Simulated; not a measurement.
**Md⁺ in [Hg] 5f13 6p5 7s1 7p1: an all-electron calculation**

Aim: the levels, the sizes of the orbitals and the parts of the energy of the mendelevium ion Md+.

The numbers are computed with a radial shooting solver on a logarithmic mesh, Libxc functionals (scalar-relativistic Kohn-Sham, PBE, spin-polarised, spherical densities, finite nucleus; open shells are filled with parallel spins first), except any that are marked as measured or tabulated.

**1. What is computed**

| Property | Result |
| --- | --- |
| element | mendelevium (Z = 101) |
| charge | +1 |
| electrons | 100 |
| configuration | [Hg] 5f13 6p5 7s1 7p1 |
| nuclear rms radius | 5.8921 fm |

The outer shells:

Md⁺
```
[Hg] core
5f [↑↓][↑↓][↑↓][↑↓][↑↓][↑↓][↑ ]
6p [↑↓][↑↓][↑ ]
7s [↑ ]
7p [↑ ][  ][  ]
```

In the logs a row gives level, spin channel, occupation and eigenvalue; Etot, Ekin, Encl (electron-nucleus), Eh (Hartree) and Exc are energies, all in hartree; err is the last residual, it the number of iterations.

**2. The calculation**

Settings of this run:

```text
Z 101
configuration [Hg] 5f13 6p5 7s1 7p1
relativity scalar-relativistic
functional pbe,pbe
spin polarised
nucleus finite rms 5.8921 fm
c 137.035999084
```

On the command line:

```bash
$ python run_ks.py task.json out
```

All runs below come from this command, one after another.

Output:

```text
1s      1   1.0000       -5373.59490238
2s      1   1.0000       -1043.03751630
2p      1   3.0000        -834.58057066
3s      1   1.0000        -271.24578376
3p      1   3.0000        -214.57857073
3d      1   5.0000        -172.32041473
4s      1   1.0000         -72.97802484
4p      1   3.0000         -54.54060278
4d      1   5.0000         -38.43597882
4f      1   7.0000         -22.25389998
5s      1   1.0000         -17.15291469
5p      1   3.0000         -11.22719417
5d      1   5.0000          -5.69434989
5f      1   7.0000          -0.69151111
6s      1   1.0000          -2.76730223
6p      1   3.0000          -1.40648562
7s      1   1.0000          -0.46772702
7p      1   1.0000          -0.26423599
1s      2   1.0000       -5373.59255682
2s      2   1.0000       -1043.03610033
2p      2   3.0000        -834.57865431
3s      2   1.0000        -271.23936013
3p      2   3.0000        -214.57169323
3d      2   5.0000        -172.31469880
4s      2   1.0000         -72.97267923
4p      2   3.0000         -54.53573555
4d      2   5.0000         -38.43058148
4f      2   7.0000         -22.24670792
5s      2   1.0000         -17.13339509
5p      2   3.0000         -11.20407972
5d      2   5.0000          -5.66668236
5f      2   6.0000          -0.65282481
6s      2   1.0000          -2.72081658
6p      2   2.0000          -1.35702469
7s      2   0.0000          -0.41348978
7p      2   0.0000          -0.20119635
Etot -35607.142389708795
Ekin 43748.48625145774
Encl -91832.50316038508
Eh 13037.368594741736
Exc -560.4940755231921
err 3.504354126301937e-09
it 16
```

It took 0.36 s on 1 thread of Intel Xeon Platinum 8375C at 2.90GHz, shared host; peak memory 0.25 GiB.

Residual by iteration: 1.9e+01, 9.5e+00, 1.8e+00, 3.0e-01, 3.5e-01, 2.1e-02, 6.8e-03, 4.6e-04, 1.6e-04, 5.3e-05, 1.7e-05, 6.3e-07, 1.0e-07, 4.2e-08, 3.5e-09, 3.5e-09.

**3. Radial structure**

From the orbitals of this run (lengths in bohr):

```
  level  occupation  energy (eV)      <r>  outermost maximum (interpolated)  90 % within  nodes
  1s up           1      -146223  0.01181                           0.00678       0.0221      0
1s down           1      -146223  0.01181                           0.00678       0.0221      0
  2s up           1       -28382  0.04950                            0.0415       0.0777      1
2s down           1       -28382  0.04950                            0.0415       0.0777      1
  2p up           3       -22710  0.04751                            0.0366       0.0779      0
2p down           3       -22710  0.04751                            0.0366       0.0779      0
  3s up           1      -7381.0   0.1281                             0.118        0.189      2
3s down           1      -7380.8   0.1281                             0.118        0.189      2
  3p up           3      -5839.0   0.1346                             0.124        0.202      1
3p down           3      -5838.8   0.1346                             0.124        0.202      1
  3d up           5      -4689.1   0.1231                             0.102        0.190      0
3d down           5      -4688.9   0.1231                             0.102        0.190      0
  4s up           1      -1985.8   0.2748                             0.263        0.393      3
4s down           1      -1985.7   0.2748                             0.263        0.393      3
  4p up           3      -1484.1   0.3003                             0.285        0.433      2
4p down           3      -1484.0   0.3003                             0.285        0.433      2
  4d up           5      -1045.9   0.3102                             0.288        0.457      1
4d down           5      -1045.7   0.3102                             0.288        0.457      1
  4f up           7      -605.56   0.2995                             0.246        0.459      0
4f down           7      -605.36   0.2995                             0.246        0.459      0
  5s up           1      -466.75   0.5562                             0.533        0.783      4
5s down           1      -466.22   0.5561                             0.533        0.783      4
  5p up           3      -305.51   0.6323                             0.598        0.898      3
5p down           3      -304.88   0.6321                             0.598        0.897      3
  5d up           5      -154.95   0.7300                             0.666         1.06      2
5d down           5      -154.20   0.7292                             0.666         1.06      2
  6s up           1      -75.302    1.224                              1.12         1.74      5
6s down           1      -74.037    1.222                              1.12         1.74      5
  6p up           3      -38.272    1.552                              1.36         2.25      4
6p down           2      -36.927    1.552                              1.36         2.25      4
  5f up           7      -18.817    1.062                             0.805         1.70      1
5f down           6      -17.764    1.057                             0.803         1.69      1
  7s up           1      -12.728    3.213                              2.84         4.62      6
7s down           0      -11.252    3.167                              2.83         4.53      6
  7p up           1       -7.190    4.343                              3.85         6.26      5
```

The radial density on a logarithmic grid:

```
r (bohr)  4πr²ρ (e/bohr)
0.000582           19.04
0.000949           34.52
 0.00155           59.32
 0.00252           93.99
 0.00410           131.1
 0.00668           150.9
  0.0109           138.9
  0.0177           135.2
  0.0289           189.0
  0.0467           189.5
  0.0761           170.3
   0.124           185.7
   0.202           134.5
   0.329           112.1
   0.536           53.68
   0.873           34.40
    1.42           12.50
    2.32           2.246
    3.77          0.6529
    6.10          0.1230
```

Electron localisation function: r (bohr), ELF and a bar.

```
 0.000496  1.00 ##############################
 0.000809  1.00 ##############################
  0.00132  1.00 ##############################
  0.00215  1.00 ##############################
  0.00350  1.00 ##############################
  0.00569  0.98 #############################
  0.00920  0.80 ########################
   0.0150  0.36 ###########
   0.0244  0.56 #################
   0.0398  0.73 ######################
   0.0648  0.35 ##########
    0.106  0.69 #####################
    0.172  0.32 ##########
    0.280  0.71 #####################
    0.456  0.30 #########
    0.744  0.61 ##################
     1.20  0.46 ##############
     1.96  0.30 #########
     3.19  0.26 ########
     5.20  0.48 ##############
```

Slater integrals of the outer shells (eV):

```
integral  shells  value
      F0  7p, 7p  5.647
      F2  7p, 7p  3.125
      F0  7p, 7s  6.349
      G1  7p, 7s  3.463
      F0  7p, 5f  7.287
      F2  7p, 5f  1.117
      G2  7p, 5f  0.293
      G4  7p, 5f  0.260
      F0  7p, 6p  7.093
      F2  7p, 6p  1.649
```

X-ray form factor f at sin θ/λ (1/Å): 0.05: 98.61, 0.15: 91.00, 0.25: 81.72, 0.4: 68.39, 0.6: 55.22, 1: 39.58, 1.5: 28.34.

**4. What came out**

```
                        quantity                   value
                    total energy     -35607.1424 hartree
exchange-correlation share of it                  1.57 %
                            −T/E                  1.2286
          highest occupied level        7p up, -7.190 eV
    most extended occupied level  7p up, <r> = 4.34 bohr
 radius at density 0.001 e/bohr³               4.97 bohr
    maxima of the radial density                       5
```

**Reading.** The radial density shows 5 maxima for 7 occupied principal shells; where shells overlap, one shows as a shoulder or not at all. Relativity lifts −T/E to 1.229. This is not the tabulated ground configuration, so its levels and sizes aren't those of the ground state, and no measured value stands beside it.
